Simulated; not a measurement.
# Ir: from a guess to a relaxed structure, part 2 of 4

Aim: relax a trial structure of Ir and see where it ends, then test the end with a random kick.

DFT PBE, scalar-relativistic, plane waves, PAW.

## (4) Spin check on a coarse mesh

Input file input.yaml:

```yaml
crystal:
  lattice:
    - [4.266242893, 0.0, 0.0]
    - [-2.1331214465, 3.694674724, 0.0]
    - [0.0, 0.0, 2.5750611814]
  atoms:
    - { symbol: Ir, position: [0.3333333333, 0.6666666667, 0.5], spin: 1.0 }
    - { symbol: Ir, position: [0.6666666667, 0.3333333333, 0.5], spin: 1.0 }
basis:
  ecutwfc: 420
kpoints:
  mp_grid: { grid: [6, 6, 6] }
hamiltonian:
  xc: pbe
scf:
  occupations: { method: gaussian, width: 0.1 }
  lower_state_search: "off"
output:
  forces: true
  stress: true
  eigenvalues: true
  populations: true
magnetization:
  spin_polarized: true
```

Run with:

```bash
dft run input.yaml --threads 1 --pin off --max-ram 2560MiB --backend cpu --events-out ev --progress --plain --runs-dir out
```

The log of the run, cut to the lines that bear on the results:

```text
[...]
SCF converged after 16 iterations
Magnetization: -0.0000 μB (17.0000 up, 17.0000 down)
Absolute magnetization: 0.0000 μB (∫|ρ↑−ρ↓|, with the PAW one-centre terms)
Spin contamination: 0.0000 ħ² per cell (⟨S²⟩ above its minimum at these occupations)
Per-site moments (μB) at R_I (Å): [(-7.713343772897914e-7, 1.0160355491072623), (-7.713343772897916e-7, 1.0160355491072623)]
Free energy (F): -23868.314342 eV
[...]
--- Stress (GPa, compression-positive) ---
       -0.028570       0.000000       0.000000
       -0.000000      -0.028570       0.000000
        0.000000       0.000000      -0.001083
  P = ⅓ Tr σ = -0.0194 GPa (-0.194 kbar)
--- Band table (eV; the first three rows and the last of 56) ---
[... band rows left out ...]
[...]
--- Löwdin populations: 2 sites ---
  site symbol       q [e]    m [muB]
     0     Ir     16.8437    -0.0000
     1     Ir     16.8437    -0.0000
  spilling = 0.009195 (of n_electrons = 34.000000)
```

Wall time 5.7 s (1 thread of Arm Neoverse V1, shared host); peak memory 0.29 GiB.

Site by site:

| atom | Löwdin electrons |
| --- | --- |
| Ir1 | 16.84 |
| Ir2 | 16.84 |

The Löwdin counts miss 0.31 of the 34 electrons, which the atomic orbitals do not span, so they are no charges.

The same cell is solved with trial moments on Ir. The largest site moment that stays is 0.00 μB and the cell's total 0.00 μB. The workflow keeps spin only above 0.25 μB on a site, so the next run goes without spin.

## (5) Full relaxation

The end of the coarse run is made exact in the group found at a tolerance of 0.06 Å and reduced to its primitive cell.

Input file input.yaml:

```yaml
crystal:
  lattice:
    - [4.266242893, 0.0, 0.0]
    - [-2.1331214465, 3.694674724, 0.0]
    - [0.0, 0.0, 2.5750611814]
  atoms:
    - { symbol: Ir, position: [0.3333333333, 0.6666666667, 0.5] }
    - { symbol: Ir, position: [0.6666666667, 0.3333333333, 0.5] }
basis:
  ecutwfc: 420
kpoints:
  mp_grid: { grid: [18, 18, 22] }
hamiltonian:
  xc: pbe
scf:
  occupations: { method: gaussian, width: 0.1 }
output:
  forces: true
  stress: true
  eigenvalues: true
relax:
  adjacent_minimum: "off"
  f_tol: 0.01
  max_steps: 80
  cell: { stress_tol: 0.05 }
```

Run with:

```bash
dft run input.yaml --threads 1 --pin off --max-ram 2560MiB --backend cpu --events-out ev --progress --plain --runs-dir out
```

The log of the run:

```text
Warning: RAYON_NUM_THREADS=1 ignored (pool sized by the plan → 1); use --threads N
[... 8 set-up lines as earlier in the session ...]
Crystal: 2 atoms, lattice volume = 40.589 Å³
Basis set: ecut = 420 eV, 795 PW (Γ), exchange–correlation on 60×60×36 points (8 copies of the dense FFT grid, shifted against one another)
Bands: 21, of which v1, the nominal top of the filled ones, is band 17 counted from 1 (16 counted from 0)
[... 1 set-up line as earlier in the session ...]
Space group: P6/mmm (ITA 191), of the structure as read, at distance tolerance 3.4e-5 Å
k-points: 444 of 7128
[... 6 set-up lines as earlier in the session ...]
SCF iter   1: F=—  HF=-23868.424197 eV  |F-HF|=—  |Δ(HF+E_count)|=         —  Δρ=8.79e-3  dr2=1.73e-2  ethr=1.77e-3  ⟨swp⟩=5.9  Hψ=39273  notcnv=0
preconditioner: auto → LDOS  [metal: Δε(μ)=0.002 eV  Ē_g=6.177 eV  σ=0.100 eV  W_gap=0.01  n_scr=8 (ndim 8)  ℏωp=24.7 eV  f_vac=0.069  D(μ)=2.89/eV (n_scr^D=32)  β→1.0]
SCF iter   2: F=—  HF=-23868.433790 eV  |F-HF|=—  |Δ(HF+E_count)|=   9.59e-3  Δρ=5.38e-3  dr2=7.21e-3  ethr=5.10e-5  ⟨swp⟩=2.3  Hψ=21200  notcnv=0  defer=45
SCF iter   3: F=—  HF=-23868.431563 eV  |F-HF|=—  |Δ(HF+E_count)|=   2.23e-3  Δρ=6.87e-4  dr2=1.26e-4  ethr=2.12e-5  ⟨swp⟩=2.8  Hψ=17867  notcnv=0  defer=45
SCF iter   4: F=—  HF=-23868.431941 eV  |F-HF|=—  |Δ(HF+E_count)|=   3.78e-4  Δρ=1.07e-4  dr2=3.62e-6  ethr=3.72e-7  ⟨swp⟩=2.0  Hψ=13276  notcnv=0  defer=45
SCF iter   5: F=—  HF=-23868.431923 eV  |F-HF|=—  |Δ(HF+E_count)|=   1.83e-5  Δρ=3.15e-5  dr2=3.16e-7  ethr=1.06e-8  ⟨swp⟩=2.5  Hψ=15591  notcnv=0  defer=45
SCF iter   6: F=-23868.431923 eV  HF=-23868.431923 eV  |F-HF|=1.38e-8  |Δ(HF+E_count)|=   4.03e-8  Δρ=6.20e-6  dr2=8.48e-9  ethr=2.94e-10  ⟨swp⟩=6.2  Hψ=38201  notcnv=0
SCF 1 converged in 6 iterations: F = -23868.431923 eV  dr2 = 8.48e-9
relax step   1: F+E_penalty+E_count = -23868.43192301 eV  Δ(F+E_penalty+E_count) = +0.000e0 eV  max|allowed force component| = 3.469e-18 eV/Å  Δτ_max = 0.0000 Å  P = -0.387 GPa  Ω = 40.589 Å³  (6 SCF iters, dr2 threshold 1.00e-7 eV, accepted)
Crystal: 2 atoms, lattice volume = 40.317 Å³
Basis set: ecut = 420 eV, 783 PW (Γ), exchange–correlation on 60×60×36 points (8 copies of the dense FFT grid, shifted against one another)
[... 2 set-up lines as earlier in the session ...]
iter 1 solved again at ethr=5.54e-6 eV; its pass at ethr=3.10e-3 eV (dr2=1.88e-3 eV) is discarded
SCF iter   1: F=—  HF=-23868.444781 eV  |F-HF|=—  |Δ(HF+E_count)|=         —  Δρ=2.37e-3  dr2=2.11e-3  ethr=5.54e-6  ⟨swp⟩=2.1  Hψ=55732  notcnv=0
preconditioner: auto → LDOS  [metal: Δε(μ)=0.002 eV  Ē_g=6.247 eV  σ=0.100 eV  W_gap=0.01  n_scr=8 (ndim 8)  ℏωp=24.8 eV  f_vac=0.066  D(μ)=2.85/eV (n_scr^D=32)  β→1.0]
SCF iter   2: F=—  HF=-23868.444093 eV  |F-HF|=—  |Δ(HF+E_count)|=   6.88e-4  Δρ=1.12e-3  dr2=2.52e-4  ethr=5.54e-6  ⟨swp⟩=2.0  Hψ=13349  notcnv=0
SCF iter   3: F=—  HF=-23868.444117 eV  |F-HF|=—  |Δ(HF+E_count)|=   2.40e-5  Δρ=3.10e-4  dr2=3.41e-5  ethr=7.43e-7  ⟨swp⟩=2.4  Hψ=16366  notcnv=0
SCF iter   4: F=—  HF=-23868.444092 eV  |F-HF|=—  |Δ(HF+E_count)|=   2.49e-5  Δρ=5.76e-5  dr2=2.09e-6  ethr=1.00e-7  ⟨swp⟩=2.3  Hψ=15815  notcnv=0
SCF iter   5: F=-23868.444092 eV  HF=-23868.444092 eV  |F-HF|=2.87e-9  |Δ(HF+E_count)|=   7.35e-8  Δρ=9.94e-6  dr2=6.36e-8  ethr=5.88e-10  ⟨swp⟩=3.9  Hψ=38819  notcnv=0
SCF 2 converged in 5 iterations: F = -23868.444092 eV  dr2 = 6.36e-8
relax step   2: F+E_penalty+E_count = -23868.44409219 eV  Δ(F+E_penalty+E_count) = -1.217e-2 eV  max|allowed force component| = 2.776e-17 eV/Å  Δτ_max = 0.0000 Å  P = +1.405 GPa  Ω = 40.317 Å³  energy of the carried Pulay correction = +9.348e-5 eV  (5 SCF iters, dr2 threshold 2.00e-7 eV, accepted)
Crystal: 2 atoms, lattice volume = 40.677 Å³
iter 1 solved again at ethr=6.85e-7 eV; its pass at ethr=3.10e-3 eV (dr2=2.33e-4 eV) is discarded
SCF iter   1: F=—  HF=-23868.447358 eV  |F-HF|=—  |Δ(HF+E_count)|=         —  Δρ=6.77e-4  dr2=2.25e-4  ethr=6.85e-7  ⟨swp⟩=2.4  Hψ=55052  notcnv=0
preconditioner: auto → LDOS  [metal: Δε(μ)=0.010 eV  Ē_g=6.173 eV  σ=0.100 eV  W_gap=0.05  n_scr=8 (ndim 8)  ℏωp=24.7 eV  f_vac=0.066  D(μ)=2.92/eV (n_scr^D=32)  β→1.0]
SCF iter   2: F=—  HF=-23868.447292 eV  |F-HF|=—  |Δ(HF+E_count)|=   6.67e-5  Δρ=3.61e-4  dr2=2.79e-5  ethr=6.60e-7  ⟨swp⟩=2.1  Hψ=13141  notcnv=0
SCF iter   3: F=—  HF=-23868.447271 eV  |F-HF|=—  |Δ(HF+E_count)|=   2.05e-5  Δρ=1.11e-4  dr2=4.68e-6  ethr=8.22e-8  ⟨swp⟩=2.8  Hψ=17209  notcnv=0
SCF iter   4: F=—  HF=-23868.447270 eV  |F-HF|=—  |Δ(HF+E_count)|=   1.04e-6  Δρ=2.21e-5  dr2=3.75e-7  ethr=1.38e-8  ⟨swp⟩=1.9  Hψ=13634  notcnv=0
SCF iter   5: F=-23868.447270 eV  HF=-23868.447270 eV  |F-HF|=1.58e-9  |Δ(HF+E_count)|=   4.62e-8  Δρ=4.05e-6  dr2=1.26e-8  ethr=5.88e-10  ⟨swp⟩=4.5  Hψ=32396  notcnv=0
SCF 3 converged in 5 iterations: F = -23868.447270 eV  dr2 = 1.26e-8
relax step   3: F+E_penalty+E_count = -23868.44727020 eV  Δ(F+E_penalty+E_count) = -3.178e-3 eV  max|allowed force component| = 3.007e-17 eV/Å  Δτ_max = 0.0000 Å  P = -0.586 GPa  Ω = 40.677 Å³  energy of the carried Pulay correction = -3.492e-5 eV  (5 SCF iters, dr2 threshold 2.00e-7 eV, accepted)
Crystal: 2 atoms, lattice volume = 40.549 Å³
iter 1 solved again at ethr=1.98e-8 eV; its pass at ethr=3.10e-3 eV (dr2=6.73e-6 eV) is discarded
SCF iter   1: F=—  HF=-23868.447560 eV  |F-HF|=—  |Δ(HF+E_count)|=         —  Δρ=1.11e-4  dr2=3.97e-6  ethr=1.98e-8  ⟨swp⟩=3.5  Hψ=52348  notcnv=0
preconditioner: auto → LDOS  [metal: Δε(μ)=0.006 eV  Ē_g=6.197 eV  σ=0.100 eV  W_gap=0.03  n_scr=8 (ndim 8)  ℏωp=24.7 eV  f_vac=0.066  D(μ)=2.92/eV (n_scr^D=32)  β→1.0]
SCF iter   2: F=—  HF=-23868.447541 eV  |F-HF|=—  |Δ(HF+E_count)|=   1.86e-5  Δρ=2.95e-5  dr2=3.25e-7  ethr=1.17e-8  ⟨swp⟩=2.4  Hψ=13234  notcnv=0
SCF iter   3: F=-23868.447541 eV  HF=-23868.447542 eV  |F-HF|=2.97e-8  |Δ(HF+E_count)|=   3.43e-8  Δρ=1.33e-5  dr2=5.43e-8  ethr=5.88e-10  ⟨swp⟩=5.3  Hψ=35232  notcnv=0
SCF 4 converged in 3 iterations: F = -23868.447541 eV  dr2 = 5.43e-8
relax step   4: F+E_penalty+E_count = -23868.44754150 eV  Δ(F+E_penalty+E_count) = -2.713e-4 eV  max|allowed force component| = 1.164e-17 eV/Å  Δτ_max = 0.0000 Å  P = +0.032 GPa  Ω = 40.549 Å³  energy of the carried Pulay correction = +1.090e-5 eV  (3 SCF iters, dr2 threshold 2.00e-7 eV, accepted)
Crystal: 2 atoms, lattice volume = 40.557 Å³
iter 1 solved again at ethr=3.10e-10 eV; its pass at ethr=3.10e-3 eV (dr2=1.06e-7 eV) is discarded
SCF iter   1: F=—  HF=-23868.447560 eV  |F-HF|=—  |Δ(HF+E_count)|=         —  Δρ=2.43e-5  dr2=1.94e-7  ethr=3.10e-10  ⟨swp⟩=3.0  Hψ=51195  notcnv=0
preconditioner: auto → LDOS  [metal: Δε(μ)=0.006 eV  Ē_g=6.195 eV  σ=0.100 eV  W_gap=0.03  n_scr=8 (ndim 8)  ℏωp=24.7 eV  f_vac=0.066  D(μ)=2.92/eV (n_scr^D=32)  β→1.0]
SCF iter   2: F=—  HF=-23868.447542 eV  |F-HF|=—  |Δ(HF+E_count)|=   1.83e-5  Δρ=1.29e-5  dr2=3.91e-8  ethr=3.10e-10  ⟨swp⟩=2.2  Hψ=15791  notcnv=0
SCF iter   3: F=-23868.447542 eV  HF=-23868.447542 eV  |F-HF|=1.04e-9  |Δ(HF+E_count)|=   5.73e-9  Δρ=2.89e-6  dr2=2.78e-9  ethr=2.97e-11  ⟨swp⟩=4.9  Hψ=31634  notcnv=0
SCF 5 converged in 3 iterations: F = -23868.447542 eV  dr2 = 2.78e-9
relax step   5: F+E_penalty+E_count = -23868.44754151 eV  Δ(F+E_penalty+E_count) = -7.403e-9 eV  max|allowed force component| = 3.469e-17 eV/Å  Δτ_max = 0.0000 Å  P = +0.000 GPa  Ω = 40.557 Å³  energy of the carried Pulay correction = +8.099e-6 eV  (3 SCF iters, dr2 threshold 1.01e-8 eV, accepted)
[... 1 set-up line as earlier in the session ...]
iter 1 solved again at ethr=1.09e-7 eV; its pass at ethr=3.10e-3 eV (dr2=3.72e-5 eV) is discarded
SCF iter   1: F=—  HF=-23868.447505 eV  |F-HF|=—  |Δ(HF+E_count)|=         —  Δρ=6.84e-5  dr2=1.42e-7  ethr=1.09e-7  ⟨swp⟩=3.8  Hψ=63528  notcnv=0
SCF iter   2: F=—  HF=-23868.447499 eV  |F-HF|=—  |Δ(HF+E_count)|=   5.62e-6  Δρ=1.14e-5  dr2=2.40e-8  ethr=4.19e-10  ⟨swp⟩=2.1  Hψ=16808  notcnv=0
SCF iter   3: F=—  HF=-23868.447499 eV  |F-HF|=—  |Δ(HF+E_count)|=   1.26e-8  Δρ=3.03e-6  dr2=2.16e-9  ethr=7.05e-11  ⟨swp⟩=2.5  Hψ=17325  notcnv=0
SCF iter   4: F=—  HF=-23868.447499 eV  |F-HF|=—  |Δ(HF+E_count)|=   3.44e-9  Δρ=4.72e-7  dr2=5.38e-11  ethr=6.36e-12  ⟨swp⟩=2.4  Hψ=16463  notcnv=0
SCF iter   5: F=-23868.447499 eV  HF=-23868.447499 eV  |F-HF|=7.28e-12  |Δ(HF+E_count)|=  1.71e-10  Δρ=6.98e-8  dr2=2.13e-12  ethr=1.00e-12  ⟨swp⟩=6.2  Hψ=41079  notcnv=0
SCF 6 converged in 5 iterations: F = -23868.447499 eV  dr2 = 2.13e-12
relax step   6: F+E_penalty+E_count = -23868.44749927 eV  Δ(F+E_penalty+E_count) = +4.224e-5 eV  max|allowed force component| = 3.238e-17 eV/Å  Δτ_max = 0.0000 Å  P = +0.001 GPa  Ω = 40.557 Å³  stress off target by 1.12e-2 GPa  SCF on the basis re-selected at this cell (its energy is not comparable with the rows above)  (5 SCF iters)
basis re-selected at this cell: Δ(F+E_penalty+E_count) = +4.224e-5 eV, ΔP = +0.001 GPa vs the last step (what re-selecting the basis moved, of the pressure what is left beyond the Pulay correction that the steps carried, after the strain that the cell walked since its last selection, with what the two solves' SCF thresholds leave and, on support functions, any second-order correction that the steps lacked; it is no measure of the basis error at this ecutwfc). This SCF's stress stands 1.12e-2 GPa from its target on what of the cell is left free (relax.cell.stress_tol is 5.00e-2 GPa) and its largest allowed force component is 3.24e-17 eV/Å (relax.f_tol is 1.00e-2 eV/Å): within both
SCF converged after 5 iterations
Free energy (F): -23868.447499 eV
Harris-Foulkes:  -23868.447499 eV  (|F-HF|=7.28e-12)
Internal energy: -23868.432922 eV  (E = F + TS)
E sigma→0 (E₀):  -23868.440211 eV
Entropy (-TS):   -0.014577 eV (-7.288 meV/atom)
Fermi energy:    16.251277 eV
--- Per-component energies (eV) ---
  E_band       = -467.074157
  E_kinetic    = 1241.380714
  E_local      = -3556.822557  (includes V_loc(G=0)·N_el)
  E_nonlocal   = 148.791560
  E_hartree    = 1379.997268
  E_xc         = -532.381073
  E_vxc        = -595.300075  (∫ρ·V_xc dr)
  E_paw        = -18447.661988  (= ΣΔE_a)
  E_vpaw       = -465.118385  (= ΣTr[D̂ρ^β])
  E_aug_tail   = 0.000125  (compensation charges beyond the density's cutoff)
  E_ewald      = -4101.736970
  E_smearing   = -0.014577  (= −TS)
  E_closure    = -0.000000  (closes the sum)
  Σ components = -23868.447499   (vs F -23868.447499, Δ=0.00e0)
--- Forces (eV/Å), atoms counted from 1 ---
  atom   1  Ir    -0.00000000    -0.00000000     0.00000000
  atom   2  Ir     0.00000000     0.00000000     0.00000000
  max |Σ_I F_I| component: 0.00e0 eV/Å
--- Stress (GPa, compression-positive) ---
       -0.004019      -0.000000       0.000000
       -0.000000      -0.004019       0.000000
        0.000000       0.000000       0.011245
  P = ⅓ Tr σ = 0.0011 GPa (0.011 kbar)
--- Band table (eV; the first three rows and the last of 444) ---
  k-point 0: bands = ["-76.1080", "-75.9991", "-33.3068", "-33.3068", "-32.6326", "-32.6326", "-32.5708", "-32.4367", "7.9796", "10.3404", "11.2446", "12.8790", "12.8790", "13.1325", "13.1325", "15.3064", "15.3064", "17.3227", "17.3227", "22.4313", "22.4313"]
  k-point 1: bands = ["-76.1069", "-75.9981", "-33.3049", "-33.3049", "-32.6312", "-32.6312", "-32.5881", "-32.4530", "8.0605", "10.3963", "11.3614", "12.8753", "12.8753", "13.1473", "13.1473", "15.1813", "15.1813", "17.2415", "17.2415", "22.6052", "22.6052"]
  k-point 2: bands = ["-76.1036", "-75.9950", "-33.2996", "-33.2996", "-32.6386", "-32.6268", "-32.6268", "-32.5006", "8.2936", "10.5688", "11.7087", "12.8577", "12.8577", "13.1909", "13.1909", "14.8542", "14.8542", "17.0122", "17.0122", "23.0832", "23.0832"]
  k-point 443: bands = ["-75.9998", "-75.9998", "-33.3033", "-33.3033", "-33.2884", "-32.8907", "-32.8907", "-32.4817", "10.0986", "11.5391", "11.8061", "11.8061", "12.6031", "12.6031", "14.9319", "17.1125", "17.1125", "18.3382", "21.3009", "21.6022", "21.6022"]
--- Relaxed structure (5 steps of the walk, 5 accepted, 1 SCFs on fresh bases) ---
  F+E_penalty+E_count = -23868.44749927 eV   max|allowed force component| = 3.238e-17 eV/Å   (the final SCF, on the basis selected at the relaxed cell)
  cell:  # Å, volume = 40.5572 Å³
    - [4.296580359727717, 0.0, 0.0]
    - [-2.1482901798638583, 3.7209477409254847, 0.0]
    - [0.0, 0.0, 2.5368286028877876]
  atoms:
    - { symbol: Ir, position: [0.33333333333333337, 0.6666666666666667, 0.5] }
    - { symbol: Ir, position: [0.6666666666666667, 0.33333333333333337, 0.5] }
```

It took 1.8 min on 1 thread of Arm Neoverse V1, shared host; peak memory 0.56 GiB.

Step by step:

```csv
step,E - E(step 1) (eV/cell),largest force component (eV/Å),pressure (GPa),volume (Å³)
1,0.0000,0.0000,-0.39,40.59
2,-0.0122,0.0000,1.41,40.32
3,-0.0153,0.0000,-0.59,40.68
4,-0.0156,0.0000,0.03,40.55
5,-0.0156,0.0000,0.00,40.56
6,-0.0156,0.0000,0.00,40.56
```

Step 1 is the start. Step 6 repeats the geometry before it on a plane-wave basis chosen anew for that cell, so its energy need not be comparable with the rows above.

|  | before | after | change |
| --- | --- | --- | --- |
| a (Å) | 4.266 | 4.297 | +0.7 % |
| b (Å) | 4.266 | 4.297 | +0.7 % |
| c (Å) | 2.575 | 2.537 | -1.5 % |
| volume (Å³/atom) | 20.29 | 20.28 | -0.1 % |
| shortest distance (Å) | 2.463 | 2.481 | +0.7 % |
| space group (0.01 Å) | P6/mmm | P6/mmm | same |

The run keeps the 24 symmetry operations of the start, so it could not have lowered the symmetry.

## (6) Kick test: the unmoved cell on a coarse mesh

Input file input.yaml:

```yaml
crystal:
  lattice:
    - [4.2965803597, 0.0, 0.0]
    - [-2.1482901799, 3.7209477409, 0.0]
    - [0.0, 0.0, 5.0736572058]
  atoms:
    - { symbol: Ir, position: [0.3333333333, 0.6666666667, 0.25] }
    - { symbol: Ir, position: [0.3333333333, 0.6666666667, 0.75] }
    - { symbol: Ir, position: [0.6666666667, 0.3333333333, 0.25] }
    - { symbol: Ir, position: [0.6666666667, 0.3333333333, 0.75] }
basis:
  ecutwfc: 420
kpoints:
  mp_grid: { grid: [6, 6, 4] }
hamiltonian:
  xc: pbe
scf:
  occupations: { method: gaussian, width: 0.2 }
  lower_state_search: "off"
output:
  forces: true
  stress: true
  eigenvalues: true
```

Run with:

```bash
dft run input.yaml --threads 1 --pin off --max-ram 2560MiB --backend cpu --events-out ev --progress --plain --runs-dir out
```

The log of the run, cut to the lines that bear on the results:

```text
[...]
SCF converged after 6 iterations
Free energy (F): -47736.969159 eV
[...]
E sigma→0 (E₀):  -47736.903801 eV
Entropy (-TS):   -0.130717 eV (-32.679 meV/atom)
Fermi energy:    16.273551 eV
[...]
--- Forces (eV/Å), atoms counted from 1 ---
  atom   1  Ir     0.00000000     0.00000000     0.00000000
  atom   2  Ir     0.00000000     0.00000000     0.00000000
  atom   3  Ir     0.00000000    -0.00000000    -0.00000000
  atom   4  Ir    -0.00000000    -0.00000000    -0.00000000
[...]
--- Stress (GPa, compression-positive) ---
        0.340125      -0.000000       0.000000
        0.000000       0.340125      -0.000000
        0.000000      -0.000000      -0.885542
  P = ⅓ Tr σ = -0.0684 GPa (-0.684 kbar)
--- Band table (eV; the first three rows and the last of 21) ---
[...]
```

Run time: 3.1 s. Hardware: 1 thread of Arm Neoverse V1, shared host; peak memory 0.34 GiB.

The cell holds 4 atoms, 2 times the relaxed one.

[end of part 2 of 4]
